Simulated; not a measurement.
# TaBeB: a listed cell, distorted in several ways

A set of self-consistent runs on TaBeB under random distortions, further strains and shifts, distortions that keep the symmetry, other functionals, to map its energy surface near the listed cell.

Program: an electronic-structure code. Level of theory: DFT PBEsol, scalar-relativistic, plane waves, PAW. These are calculated values, not measurements.

## Step 1: The system as given

It takes space group P-6m2 (No. 187, hexagonal). Conventional cell: a = 3.250 Å, b = 3.250 Å, c = 3.246 Å, α = 90.00°, β = 90.00°, γ = 120.00°. Ta (site symmetry -6m2) is surrounded by 6 B at 2.48 Å and 6 Be at 2.48 Å. Be (site symmetry -6m2) is surrounded by 3 B at 1.88 Å. B (site symmetry -6m2) has 3 Be at 1.88 Å and 6 Ta at 2.48 Å as nearest neighbours.

Coordinates:

```cif
data_structure
_symmetry_space_group_name_H-M 'P-6m2'
_symmetry_Int_Tables_number 187
_cell_length_a 3.2499
_cell_length_b 3.2499
_cell_length_c 3.2461
_cell_angle_alpha 90.000
_cell_angle_beta 90.000
_cell_angle_gamma 120.000
_cell_volume 29.69
loop_
_atom_site_label
_atom_site_type_symbol
_atom_site_symmetry_multiplicity
_atom_site_Wyckoff_symbol
_atom_site_fract_x
_atom_site_fract_y
_atom_site_fract_z
_atom_site_occupancy
Ta1 Ta 1 a 0.00000 0.00000 0.00000 1
Be1 Be 1 d 0.33333 0.66667 0.50000 1
B1 B 1 f 0.66667 0.33333 0.50000 1
```

The structure comes from the Materials Project (structure only).

## Step 2: A change within the space group

What differs from the listed cell: strain xx, yy, zz, yz, xz, xy = -0.7, -0.7, +5.3, +0.0, +0.0, +0.0 %.

File input.yaml:

```yaml
crystal:
  lattice:
    - [3.2283248397, 0.0, 0.0]
    - [-1.6141624198, 2.7958113229, 0.0]
    - [0.0, 0.0, 3.4193150771]
  atoms:
    - { symbol: Ta, position: [0.33333333, 0.66666667, 0.0] }
    - { symbol: Be, position: [0.66666667, 0.33333333, 0.5] }
    - { symbol: B, position: [0.0, 0.0, 0.5] }
basis:
  ecutwfc: 420
kpoints:
  mp_grid: { grid: [15, 15, 14] }
hamiltonian:
  xc: pbesol
scf:
  occupations: { method: gaussian, width: 0.1 }
output:
  forces: true
  stress: true
  eigenvalues: true
```

Started as:

```bash
$ dft run input.yaml --threads 1 --pin off --max-ram 1331MiB --backend cpu --events-out ev --progress --plain --runs-dir out
```

## Step 3: A random distortion, cell strained

File input.yaml:

```yaml
crystal:
  lattice:
    - [3.0983936696, -0.0333115181, -0.0262267269]
    - [-1.5780454557, 2.6833378402, 0.0407517495]
    - [-0.0261960514, 0.0318767317, 3.1825767839]
  atoms:
    - { symbol: Ta, position: [0.336310344, 0.6817101967, -0.0001478696] }
    - { symbol: Be, position: [0.6656023004, 0.3449588424, 0.5032130835] }
    - { symbol: B, position: [-0.0019157215, -0.0266690391, 0.4969347861] }
basis:
  ecutwfc: 420
kpoints:
  mp_grid: { grid: [14, 14, 12] }
hamiltonian:
  xc: pbesol
scf:
  occupations: { method: gaussian, width: 0.1 }
output:
  forces: true
  stress: true
  eigenvalues: true
```

## Step 4: A change within a subgroup

File input.yaml:

```yaml
crystal:
  lattice:
    - [3.1672591397, 0.0649980841, 0.0161845229]
    - [-1.5273395778, 2.7754146291, -0.0161980203]
    - [0.016165593, -0.0093487767, 3.1689106902]
  atoms:
    - { symbol: Ta, position: [0.335529891, 0.664470109, 0.0430379375] }
    - { symbol: Be, position: [0.6635443947, 0.3364556053, 0.4818175253] }
    - { symbol: B, position: [0.0009257143, -0.0009257143, 0.4751445372] }
basis:
  ecutwfc: 420
kpoints:
  mp_grid: { grid: [14, 14, 12] }
hamiltonian:
  xc: pbesol
scf:
  occupations: { method: gaussian, width: 0.1 }
output:
  forces: true
  stress: true
  eigenvalues: true
  populations: true
```

## Step 5: A change within the space group

File input.yaml:

```yaml
crystal:
  lattice:
    - [3.3023901565, 0.0, 0.0]
    - [-1.6511950782, 2.8599537687, 0.0]
    - [0.0, 0.0, 3.1037614026]
  atoms:
    - { symbol: Ta, position: [0.33333333, 0.66666667, 0.0] }
    - { symbol: Be, position: [0.66666667, 0.33333333, 0.5] }
    - { symbol: B, position: [0.0, 0.0, 0.5] }
basis:
  ecutwfc: 420
kpoints:
  mp_grid: { grid: [15, 15, 14] }
hamiltonian:
  xc: pbesol
scf:
  occupations: { method: gaussian, width: 0.1 }
output:
  forces: true
  stress: true
  eigenvalues: true
  populations: true
```

## Step 6: A change within the space group

input.yaml, as its differences from that of step 5:

```diff
@@ -2,5 +2,5 @@
   lattice:
-    - [3.3023901565, 0.0, 0.0]
-    - [-1.6511950782, 2.8599537687, 0.0]
-    - [0.0, 0.0, 3.1037614026]
+    - [3.223157492, 0.0, 0.0]
+    - [-1.611578746, 2.7913362685, 0.0]
+    - [0.0, 0.0, 3.1220045015]
   atoms:
```

## Step 7: Functional and cell changed: r2SCAN

File input.yaml:

```yaml
crystal:
  lattice:
    - [3.2754809497, 0.0, 0.0]
    - [-1.6377404748, 2.8366497121, 0.0]
    - [0.0, 0.0, 3.2716498508]
  atoms:
    - { symbol: Ta, position: [0.33333333, 0.66666667, 0.0] }
    - { symbol: Be, position: [0.66666667, 0.33333333, 0.5] }
    - { symbol: B, position: [0.0, 0.0, 0.5] }
basis:
  ecutwfc: 500
kpoints:
  mp_grid: { grid: [15, 15, 14] }
hamiltonian:
  xc: r2scan
scf:
  occupations: { method: gaussian, width: 0.1 }
output:
  forces: true
  stress: true
  eigenvalues: true
```

## Step 8: A distortion that keeps the symmetry

input.yaml, as its differences from that of step 7:

```diff
@@ -2,5 +2,5 @@
   lattice:
-    - [3.2754809497, 0.0, 0.0]
-    - [-1.6377404748, 2.8366497121, 0.0]
-    - [0.0, 0.0, 3.2716498508]
+    - [3.1615718073, 0.0, 0.0]
+    - [-1.5807859037, 2.7380015011, 0.0]
+    - [0.0, 0.0, 3.1091823946]
   atoms:
@@ -10,3 +10,3 @@
 basis:
-  ecutwfc: 500
+  ecutwfc: 420
 kpoints:
@@ -14,3 +14,3 @@
 hamiltonian:
-  xc: r2scan
+  xc: pbesol
 scf:
```

**Question.** What will these runs give? Wanted: for each run, case; energy; pressure; largest force.

**Answer**, as computed:

| step | case | energy (meV/atom) | pressure (GPa) | largest force (eV/Å) | gap on the mesh (eV) |
| --- | --- | --- | --- | --- | --- |
| 2 | a change within the space group | +0.0 | -11.5 | 0.00 | 0.00 |
| 3 | a random distortion, cell strained | +130.5* | 36.4 | 2.87 | 0.00 |
| 4 | a change within a subgroup | +111.2* | 17.2 | 3.70 | 0.00 |
| 5 | a change within the space group | -21.1 | 0.2 | 0.00 | 0.00 |
| 6 | a change within the space group | -26.2 | 11.8 | 0.00 | 0.00 |
| 7 | functional and cell changed: r2SCAN | n/a | -6.3 | 0.00 | 0.00 |
| 8 | a distortion that keeps the symmetry | +13.6 | 25.6 | 0.00 | 0.00 |

Energies are counted from step 2, with the smearing taken to zero; a star marks another k mesh, which can shift energies by itself, so starred rows don't rank against the others. Other atoms or functionals have another zero of energy (n/a). A gap of 0.00 means none on the mesh at this level.

What this shows: Among the distorted cells of the listed formula and level the largest force, 3.70 eV/Å, acts on Ta1 in step 4. The pressure is 36.4 GPa in the smallest cell and -11.5 GPa in the largest; between them shape and moved atoms count too. The distorted cells of the listed formula and level show no gap on the mesh. Spin-orbit coupling is left out for Ta.

Wall time of the runs with 3 atoms in the input: PBEsol single point (6 runs), 11 s to 2 min each; r2SCAN single point, 24 s. They ran on one thread (processor not recorded). The times give a sense of scale, and aren't a controlled comparison. The program was a development build.
